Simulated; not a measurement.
# Te2O3: a trial structure relaxed, part 2 of 2

Aim: relax Te2O3 from this start, A-type sesquioxide type (P-3m1, No. 164), and see where it ends.

DFT PBE, scalar-relativistic, plane waves, PAW. The steps go on from the part before.

### Step 4. Full relaxation

Input file input.yaml:

```yaml
crystal:
  lattice:
    - [3.6773020386, 0.0, 0.0]
    - [-1.8386510193, 3.1846369828, 0.0]
    - [0.0, 0.0, 6.8184355867]
  atoms:
    - { symbol: Te, position: [0.3333333333, 0.6666666667, 0.2066128951] }
    - { symbol: Te, position: [0.6666666667, 0.3333333333, 0.7933871049] }
    - { symbol: O, position: [0.0, 0.0, 0.0] }
    - { symbol: O, position: [0.3333333333, 0.6666666667, 0.687263498] }
    - { symbol: O, position: [0.6666666667, 0.3333333333, 0.312736502] }
basis:
  ecutwfc: 420
kpoints:
  mp_grid: { grid: [12, 12, 6] }
hamiltonian:
  xc: pbe
scf:
  occupations: { method: gaussian, width: 0.1 }
output:
  forces: true
  stress: true
  eigenvalues: true
relax:
  adjacent_minimum: "off"
  f_tol: 0.01
  max_steps: 80
  cell: { stress_tol: 0.05 }
```

The run is started by

```console
dft run input.yaml --threads 1 --pin off --max-ram 2560MiB --backend cpu --events-out ev --progress --plain --runs-dir out
```

Standard output:

```text
Warning: RAYON_NUM_THREADS=1 ignored (pool sized by the plan → 1); use --threads N
Engine: dft, aarch64-unknown-linux-gnu
Pseudopotentials: kind: paw
Pseudopotential: Te, paw, valence charge 16, recommended cutoff 420 eV (normal), Te.paw
Pseudopotential: O, paw, valence charge 6, recommended cutoff 420 eV (normal), O.paw
Functional definition: PBE
  parameter kappa = 0.804
  parameter beta = 0.06672455060314922
  exchange = pbe_x(kappa = kappa, mu = beta*pi^2/3)
  correlation = pbe_c(beta = beta)
Crystal: 5 atoms, lattice volume = 79.850 Å³
Basis set: ecut = 420 eV, 1547 PW (Γ), exchange–correlation on 50×50×96 points (8 copies of the dense FFT grid, shifted against one another)
Bands: 30, of which v1, the nominal top of the filled ones, is band 25 counted from 1 (24 counted from 0)
Symmetry: 12 space group operations
Space group: P-3m1 (ITA 164), of the structure as read, at distance tolerance 4.3e-5 Å
k-points: 100 of 864
Non-local potential: Te, projectors of the file, l = 0: 2, l = 1: 2, l = 2: 2, l = 3: 2
Non-local potential: O, projectors of the file, l = 0: 2, l = 1: 2, l = 2: 1
PAW form: soft (Blöchl's): semilocal exchange-correlation on the pseudo side does not see the compensation charge
PAW one-centre angular grid: Te, 590 points (default); XC on 64 Gauss nodes
PAW one-centre angular grid: O, 110 points (default); XC on 64 Gauss nodes
Initial density: superposition of atomic densities (neutral atoms: chi_scale 0, normalization atom), corrected by the library's trained network
Initial wavefunctions: pseudopotential atomic-orbital guess
Functional: x = pbe(κ = 0.804, μ = 0.2195149727645171), c = pbe(β = 0.06672455060314922)
SCF iter   1: F=—  HF=-15656.405232 eV  |F-HF|=—  |Δ(HF+E_count)|=         —  Δρ=3.75e-3  dr2=1.06e-2  ethr=1.77e-3  ⟨swp⟩=6.3  Hψ=13303  notcnv=0
preconditioner: auto → LDOS  [metal: Δε(μ)=0.019 eV  Ē_g=10.296 eV  σ=0.100 eV  W_gap=0.11  n_scr=22 (ndim 8)  ℏωp=22.8 eV  f_vac=0.061  D(μ)=1.49/eV (n_scr^D=2)  β→1.0]
SCF iter   2: F=—  HF=-15656.405053 eV  |F-HF|=—  |Δ(HF+E_count)|=   1.80e-4  Δρ=2.03e-3  dr2=3.78e-3  ethr=2.11e-5  ⟨swp⟩=2.3  Hψ=5357  notcnv=0
SCF iter   3: F=—  HF=-15656.404705 eV  |F-HF|=—  |Δ(HF+E_count)|=   3.48e-4  Δρ=1.14e-3  dr2=1.40e-3  ethr=7.56e-6  ⟨swp⟩=2.7  Hψ=4947  notcnv=0  defer=4
SCF iter   4: F=—  HF=-15656.404564 eV  |F-HF|=—  |Δ(HF+E_count)|=   1.41e-4  Δρ=4.27e-4  dr2=1.52e-4  ethr=2.81e-6  ⟨swp⟩=1.4  Hψ=2989  notcnv=0  defer=4
SCF iter   5: F=—  HF=-15656.404544 eV  |F-HF|=—  |Δ(HF+E_count)|=   1.99e-5  Δρ=7.05e-5  dr2=4.72e-6  ethr=3.05e-7  ⟨swp⟩=2.0  Hψ=3686  notcnv=0  defer=4
SCF iter   6: F=—  HF=-15656.404457 eV  |F-HF|=—  |Δ(HF+E_count)|=   8.67e-5  Δρ=1.19e-5  dr2=8.87e-8  ethr=2.00e-10  ⟨swp⟩=6.4  Hψ=15477  notcnv=0
SCF iter   7: F=-15656.404457 eV  HF=-15656.404457 eV  |F-HF|=3.64e-12  |Δ(HF+E_count)|=   1.25e-8  Δρ=2.99e-6  dr2=5.00e-9  ethr=1.77e-10  ⟨swp⟩=2.5  Hψ=11089  notcnv=0
SCF 1 converged in 7 iterations: F = -15656.404457 eV  dr2 = 5.00e-9
relax step   1: F+E_penalty+E_count = -15656.40445728 eV  Δ(F+E_penalty+E_count) = +0.000e0 eV  max|allowed force component| = 4.188e-2 eV/Å  Δτ_max = 0.0000 Å  P = +0.166 GPa  Ω = 79.850 Å³  (7 SCF iters, dr2 threshold 1.00e-7 eV, accepted)
Crystal: 5 atoms, lattice volume = 81.427 Å³
Basis set: ecut = 420 eV, 1583 PW (Γ), exchange–correlation on 50×50×96 points (8 copies of the dense FFT grid, shifted against one another)
Initial density: handed on by an earlier stage of this run
Initial wavefunctions: those handed on with the density
iter 1 solved again at ethr=2.08e-5 eV; its pass at ethr=3.10e-3 eV (dr2=1.04e-2 eV) is discarded
SCF iter   1: F=—  HF=-15656.406298 eV  |F-HF|=—  |Δ(HF+E_count)|=         —  Δρ=6.00e-3  dr2=1.04e-2  ethr=2.08e-5  ⟨swp⟩=1.1  Hψ=17043  notcnv=0
preconditioner: auto → LDOS  [metal: Δε(μ)=0.037 eV  Ē_g=10.274 eV  σ=0.100 eV  W_gap=0.21  n_scr=22 (ndim 8)  ℏωp=22.5 eV  f_vac=0.075  D(μ)=1.39/eV (n_scr^D=2)  β→1.0]
SCF iter   2: F=—  HF=-15656.406737 eV  |F-HF|=—  |Δ(HF+E_count)|=   4.39e-4  Δρ=3.28e-3  dr2=1.02e-2  ethr=2.07e-5  ⟨swp⟩=2.0  Hψ=4501  notcnv=0
SCF iter   3: F=—  HF=-15656.405296 eV  |F-HF|=—  |Δ(HF+E_count)|=   1.44e-3  Δρ=8.52e-4  dr2=8.39e-4  ethr=2.04e-5  ⟨swp⟩=2.0  Hψ=3747  notcnv=0
SCF iter   4: F=—  HF=-15656.405204 eV  |F-HF|=—  |Δ(HF+E_count)|=   9.19e-5  Δρ=1.69e-4  dr2=2.04e-5  ethr=1.68e-6  ⟨swp⟩=1.2  Hψ=3105  notcnv=0
SCF iter   5: F=—  HF=-15656.405170 eV  |F-HF|=—  |Δ(HF+E_count)|=   3.39e-5  Δρ=3.57e-5  dr2=1.78e-6  ethr=4.08e-8  ⟨swp⟩=2.2  Hψ=5009  notcnv=0
SCF iter   6: F=-15656.405170 eV  HF=-15656.405170 eV  |F-HF|=8.92e-8  |Δ(HF+E_count)|=   1.27e-7  Δρ=1.27e-5  dr2=7.70e-8  ethr=1.00e-9  ⟨swp⟩=7.0  Hψ=13458  notcnv=0
SCF 2 converged in 6 iterations: F = -15656.405170 eV  dr2 = 7.70e-8
relax step   2: F+E_penalty+E_count = -15656.40517002 eV  Δ(F+E_penalty+E_count) = -7.127e-4 eV  max|allowed force component| = 2.292e-2 eV/Å  Δτ_max = 0.0378 Å  P = -0.272 GPa  Ω = 81.427 Å³  energy of the carried Pulay correction = -4.550e-3 eV  (6 SCF iters, dr2 threshold 5.00e-7 eV, accepted)
Crystal: 5 atoms, lattice volume = 81.434 Å³
Basis set: ecut = 420 eV, 1559 PW (Γ), exchange–correlation on 50×50×96 points (8 copies of the dense FFT grid, shifted against one another)
iter 1 solved again at ethr=1.36e-6 eV; its pass at ethr=3.10e-3 eV (dr2=6.81e-4 eV) is discarded
SCF iter   1: F=—  HF=-15656.405343 eV  |F-HF|=—  |Δ(HF+E_count)|=         —  Δρ=1.53e-3  dr2=6.81e-4  ethr=1.36e-6  ⟨swp⟩=2.4  Hψ=16053  notcnv=0
preconditioner: auto → LDOS  [metal: Δε(μ)=0.047 eV  Ē_g=10.312 eV  σ=0.100 eV  W_gap=0.26  n_scr=22 (ndim 8)  ℏωp=22.5 eV  f_vac=0.077  D(μ)=1.34/eV (n_scr^D=2)  β→1.0]
SCF iter   2: F=—  HF=-15656.405365 eV  |F-HF|=—  |Δ(HF+E_count)|=   2.25e-5  Δρ=7.03e-4  dr2=3.34e-4  ethr=1.36e-6  ⟨swp⟩=2.0  Hψ=5506  notcnv=0
SCF iter   3: F=—  HF=-15656.405264 eV  |F-HF|=—  |Δ(HF+E_count)|=   1.01e-4  Δρ=1.51e-4  dr2=1.39e-5  ethr=6.67e-7  ⟨swp⟩=2.0  Hψ=5504  notcnv=0
SCF iter   4: F=—  HF=-15656.405261 eV  |F-HF|=—  |Δ(HF+E_count)|=   2.89e-6  Δρ=2.54e-5  dr2=5.05e-7  ethr=2.78e-8  ⟨swp⟩=2.0  Hψ=5511  notcnv=0
SCF iter   5: F=-15656.405261 eV  HF=-15656.405261 eV  |F-HF|=4.49e-8  |Δ(HF+E_count)|=   2.69e-8  Δρ=9.64e-6  dr2=8.73e-8  ethr=8.45e-10  ⟨swp⟩=6.4  Hψ=12637  notcnv=0
SCF 3 converged in 5 iterations: F = -15656.405261 eV  dr2 = 8.73e-8
relax step   3: F+E_penalty+E_count = -15656.40526105 eV  Δ(F+E_penalty+E_count) = -9.103e-5 eV  max|allowed force component| = 2.836e-2 eV/Å  Δτ_max = 0.0107 Å  P = +0.321 GPa  Ω = 81.434 Å³  energy of the carried Pulay correction = -4.569e-3 eV  (5 SCF iters, dr2 threshold 4.22e-7 eV, accepted)
[... from here on, the SCF cycles and remarks between the steps are left out ...]
relax step   4: F+E_penalty+E_count = -15656.40544919 eV  Δ(F+E_penalty+E_count) = -1.881e-4 eV  max|allowed force component| = 6.330e-3 eV/Å  Δτ_max = 0.0059 Å  P = +0.006 GPa  Ω = 81.480 Å³  energy of the carried Pulay correction = -4.701e-3 eV  (4 SCF iters, dr2 threshold 4.16e-7 eV, accepted)
relax step   5: F+E_penalty+E_count = -15656.41221524 eV  Δ(F+E_penalty+E_count) = -6.766e-3 eV  max|allowed force component| = 6.760e-3 eV/Å  Δτ_max = 0.0000 Å  P = +0.138 GPa  Ω = 81.480 Å³  stress off target by 2.88e-1 GPa  SCF on the basis re-selected at this cell (its energy is not comparable with the rows above)  (7 SCF iters)
relax step   6: F+E_penalty+E_count = -15656.41116398 eV  Δ(F+E_penalty+E_count) = +1.051e-3 eV  max|allowed force component| = 7.536e-3 eV/Å  Δτ_max = 0.0163 Å  P = +0.107 GPa  Ω = 82.090 Å³  energy of the carried Pulay correction = -1.938e-3 eV  (6 SCF iters, dr2 threshold 2.08e-7 eV, accepted)
relax step   7: F+E_penalty+E_count = -15656.41027069 eV  Δ(F+E_penalty+E_count) = +8.933e-4 eV  max|allowed force component| = 4.789e-3 eV/Å  Δτ_max = 0.0067 Å  P = +0.032 GPa  Ω = 82.404 Å³  energy of the carried Pulay correction = -2.959e-3 eV  (6 SCF iters, dr2 threshold 4.41e-8 eV, accepted)
relax step   8: F+E_penalty+E_count = -15656.41348918 eV  Δ(F+E_penalty+E_count) = -3.218e-3 eV  max|allowed force component| = 5.029e-3 eV/Å  Δτ_max = 0.0000 Å  P = +0.060 GPa  Ω = 82.404 Å³  stress off target by 1.12e-1 GPa  SCF on the basis re-selected at this cell (its energy is not comparable with the rows above)  (6 SCF iters)
relax step   9: F+E_penalty+E_count = -15656.41282292 eV  Δ(F+E_penalty+E_count) = +6.663e-4 eV  max|allowed force component| = 6.780e-4 eV/Å  Δτ_max = 0.0051 Å  P = +0.012 GPa  Ω = 82.655 Å³  energy of the carried Pulay correction = -7.831e-4 eV  (6 SCF iters, dr2 threshold 3.12e-8 eV, accepted)
relax step  10: F+E_penalty+E_count = -15656.41244183 eV  Δ(F+E_penalty+E_count) = +3.811e-4 eV  max|allowed force component| = 1.419e-3 eV/Å  Δτ_max = 0.0031 Å  P = -0.005 GPa  Ω = 82.780 Å³  energy of the carried Pulay correction = -1.178e-3 eV  (7 SCF iters, accepted)
iter 1 solved again at ethr=1.18e-7 eV; its pass at ethr=3.10e-3 eV (dr2=5.89e-5 eV) is discarded
SCF iter   1: F=—  HF=-15656.413544 eV  |F-HF|=—  |Δ(HF+E_count)|=         —  Δρ=7.80e-5  dr2=3.09e-7  ethr=1.18e-7  ⟨swp⟩=3.1  Hψ=20933  notcnv=0
preconditioner: auto → LDOS  [metal: Δε(μ)=0.037 eV  Ē_g=10.284 eV  σ=0.100 eV  W_gap=0.21  n_scr=22 (ndim 8)  ℏωp=22.4 eV  f_vac=0.091  D(μ)=1.33/eV (n_scr^D=2)  β→1.0]
SCF iter   2: F=—  HF=-15656.413670 eV  |F-HF|=—  |Δ(HF+E_count)|=   1.26e-4  Δρ=1.71e-5  dr2=1.74e-7  ethr=6.18e-10  ⟨swp⟩=3.2  Hψ=6970  notcnv=0
SCF iter   3: F=—  HF=-15656.413670 eV  |F-HF|=—  |Δ(HF+E_count)|=   9.42e-8  Δρ=6.20e-6  dr2=3.07e-8  ethr=3.49e-10  ⟨swp⟩=2.1  Hψ=4482  notcnv=0
SCF iter   4: F=—  HF=-15656.413670 eV  |F-HF|=—  |Δ(HF+E_count)|=   5.83e-8  Δρ=1.58e-6  dr2=2.12e-9  ethr=6.13e-11  ⟨swp⟩=2.0  Hψ=3772  notcnv=0
SCF iter   5: F=-15656.413670 eV  HF=-15656.413670 eV  |F-HF|=2.87e-10  |Δ(HF+E_count)|=   2.43e-9  Δρ=2.19e-7  dr2=1.84e-11  ethr=1.00e-12  ⟨swp⟩=4.7  Hψ=14227  notcnv=0
SCF 11 converged in 5 iterations: F = -15656.413670 eV  dr2 = 1.84e-11
relax step  11: F+E_penalty+E_count = -15656.41366964 eV  Δ(F+E_penalty+E_count) = -1.228e-3 eV  max|allowed force component| = 1.322e-3 eV/Å  Δτ_max = 0.0000 Å  P = +0.002 GPa  Ω = 82.780 Å³  stress off target by 3.43e-2 GPa  SCF on the basis re-selected at this cell (its energy is not comparable with the rows above)  (5 SCF iters)
basis re-selected at this cell: Δ(F+E_penalty+E_count) = -1.228e-3 eV, ΔP = +0.007 GPa vs the last step (what re-selecting the basis moved, of the pressure what is left beyond the Pulay correction that the steps carried, after the strain that the cell walked since its last selection, with what the two solves' SCF thresholds leave and, on support functions, any second-order correction that the steps lacked; it is no measure of the basis error at this ecutwfc). This SCF's stress stands 3.43e-2 GPa from its target on what of the cell is left free (relax.cell.stress_tol is 5.00e-2 GPa) and its largest allowed force component is 1.32e-3 eV/Å (relax.f_tol is 1.00e-2 eV/Å): within both
SCF converged after 5 iterations
Free energy (F): -15656.413670 eV
Harris-Foulkes:  -15656.413670 eV  (|F-HF|=2.87e-10)
Internal energy: -15656.407026 eV  (E = F + TS)
E sigma→0 (E₀):  -15656.410348 eV
Entropy (-TS):   -0.006644 eV (-1.329 meV/atom)
Fermi energy:    9.905716 eV
--- Per-component energies (eV) ---
  E_band       = -523.715811
  E_kinetic    = 879.367833
  E_local      = -3631.859575  (includes V_loc(G=0)·N_el)
  E_nonlocal   = -478.796138
  E_hartree    = 2027.914778
  E_xc         = -469.114873
  E_vxc        = -489.314368  (∫ρ·V_xc dr)
  E_paw        = -9793.085629  (= ΣΔE_a)
  E_vpaw       = -858.949714  (= ΣTr[D̂ρ^β])
  E_aug_tail   = 0.006621  (compensation charges beyond the density's cutoff)
  E_ewald      = -4190.840043
  E_smearing   = -0.006644  (= −TS)
  E_closure    = 0.000000  (closes the sum)
  Σ components = -15656.413670   (vs F -15656.413670, Δ=0.00e0)
--- Forces (eV/Å), atoms counted from 1 ---
  atom   1  Te    -0.00000000    -0.00000000     0.00132194
  atom   2  Te     0.00000000     0.00000000    -0.00132194
  atom   3  O      0.00000000     0.00000000     0.00000000
  atom   4  O      0.00000000    -0.00000000     0.00044945
  atom   5  O      0.00000000     0.00000000    -0.00044945
  max |Σ_I F_I| component: 1.02e-16 eV/Å
--- Stress (GPa, compression-positive) ---
       -0.014767       0.000000      -0.000000
        0.000000      -0.014767       0.000000
       -0.000000       0.000000       0.034292
  P = ⅓ Tr σ = 0.0016 GPa (0.016 kbar)
--- Band table (eV; the first three rows and the last of 100) ---
  k-point 0: bands = ["-28.8819", "-28.8819", "-28.8816", "-28.8816", "-28.7215", "-28.7215", "-28.7155", "-28.7155", "-28.6827", "-28.6819", "-10.3633", "-9.7511", "-8.5675", "-0.6413", "-0.1288", "4.7354", "4.7354", "4.9014", "4.9014", "5.1485", "5.7331", "5.7331", "6.4241", "7.1204", "8.5572", "10.8026", "10.8026", "10.8973", "12.2085", "12.2085"]
  k-point 1: bands = ["-28.8819", "-28.8819", "-28.8816", "-28.8816", "-28.7215", "-28.7215", "-28.7155", "-28.7155", "-28.6827", "-28.6819", "-10.3480", "-9.7777", "-8.5559", "-0.6270", "-0.1432", "4.7459", "4.7459", "4.8899", "4.8899", "5.1801", "5.7333", "5.7333", "6.4192", "7.1097", "8.4787", "10.7811", "10.7811", "10.9017", "12.2378", "12.2378"]
  k-point 2: bands = ["-28.8819", "-28.8819", "-28.8817", "-28.8817", "-28.7215", "-28.7215", "-28.7155", "-28.7155", "-28.6827", "-28.6819", "-10.3130", "-9.8343", "-8.5334", "-0.5953", "-0.1750", "4.7757", "4.7757", "4.8589", "4.8589", "5.2499", "5.7341", "5.7341", "6.4056", "7.0789", "8.3387", "10.7405", "10.7405", "10.9029", "12.2944", "12.2944"]
  k-point 99: bands = ["-28.8782", "-28.8782", "-28.8743", "-28.8721", "-28.7282", "-28.7237", "-28.7237", "-28.7167", "-28.6723", "-28.6723", "-9.0351", "-9.0351", "-8.5983", "-2.5597", "-2.5597", "2.1004", "3.0820", "3.7157", "3.7157", "5.9434", "5.9434", "6.3036", "7.9454", "7.9454", "11.0595", "11.0595", "11.8146", "11.8146", "11.8859", "13.8115"]
--- Relaxed structure (8 steps of the walk, 8 accepted, 3 SCFs on fresh bases) ---
  F+E_penalty+E_count = -15656.41366964 eV   max|allowed force component| = 1.322e-3 eV/Å   (the final SCF, on the basis selected at the relaxed cell)
  cell:  # Å, volume = 82.7804 Å³
    - [3.6668387756498664, 1.074559799302016e-32, 1.0827207368189374e-17]
    - [-1.8334193878249332, 3.175575531294612, -5.413603684094681e-18]
    - [2.0075755336141303e-17, 3.2630045482915245e-32, 7.109076010799184]
  atoms:
    - { symbol: Te, position: [0.3333333333333332, 0.6666666666666664, 0.20018669550451496] }
    - { symbol: Te, position: [0.6666666666666666, 0.3333333333333332, 0.7998133044954849] }
    - { symbol: O, position: [-1.364054750346319e-33, -3.1749716726324723e-35, -2.5441664057962925e-20] }
    - { symbol: O, position: [0.3333333333333332, 0.6666666666666664, 0.6978290979483929] }
    - { symbol: O, position: [0.6666666666666666, 0.3333333333333332, 0.3021709020516071] }
```

Wall time 2.4 min (1 thread of Arm Neoverse V1, shared host); peak memory 0.47 GiB.

The steps of the relaxation:

| step | energy from step 1 (eV/cell) | largest force component (eV/Å) | pressure (GPa) | volume (Å³) |
| --- | --- | --- | --- | --- |
| 1 | 0.0000 | 0.0419 | 0.17 | 79.85 |
| 2 | -0.0007 | 0.0229 | -0.27 | 81.43 |
| 3 | -0.0008 | 0.0284 | 0.32 | 81.43 |
| 4 | -0.0010 | 0.0063 | 0.01 | 81.48 |
| 5 | -0.0078 | 0.0068 | 0.14 | 81.48 |
| 6 | -0.0067 | 0.0075 | 0.11 | 82.09 |
| 7 | -0.0058 | 0.0048 | 0.03 | 82.40 |
| 8 | -0.0090 | 0.0050 | 0.06 | 82.40 |
| 9 | -0.0084 | 0.0007 | 0.01 | 82.65 |
| 10 | -0.0080 | 0.0014 | -0.01 | 82.78 |
| 11 | -0.0092 | 0.0013 | 0.00 | 82.78 |

Step 1 is the start. Steps 5, 8, 11 each repeat the geometry before them on a plane-wave basis chosen anew, so the energy can jump there without any move. The walk judges its steps with a correction for the finite basis (Pulay term) that this column leaves out, so accepted steps can climb here and lower ones be refused.

|  | before | after | change |
| --- | --- | --- | --- |
| a (Å) | 3.677 | 3.667 | -0.3 % |
| b (Å) | 3.677 | 3.667 | -0.3 % |
| c (Å) | 6.818 | 7.109 | +4.3 % |
| volume (Å³/atom) | 15.97 | 16.56 | +3.7 % |
| shortest distance (Å) | 2.243 | 2.238 | -0.2 % |
| space group (0.01 Å) | P-3m1 | P-3m1 | same |

Forces and stress were held to the start's 12 operations: a distortion of lower symmetry was not tested.

### Step 5. Results

What follows sums up all 2 parts. Changes of volume or cell count from the first structure of part 1.

Formation energies count from the elements, computed with the same settings in runs not shown here.

```
                          quantity                                                                       value
                              cell  a = 3.667 Å, b = 3.667 Å, c = 7.109 Å, α = 90.00°, β = 90.00°, γ = 120.00°
                       space group                                                             P-3m1 (No. 164)
                            volume                                                               16.56 Å³/atom
                   gap on the mesh                                                                none (metal)
formation energy from the elements                                                              -0.318 eV/atom
```

In words: The space group stayed P-3m1, and from the first guess the volume went from 17.29 to 16.56 Å³/atom. With -0.32 eV/atom it lies under the elements, which doesn't yet make it stable against other compounds of them. The runs treat Te without spin-orbit coupling. Layers here are held mostly by dispersion, which this level lacks, so their spacing and the stiffness across them are unreliable there.
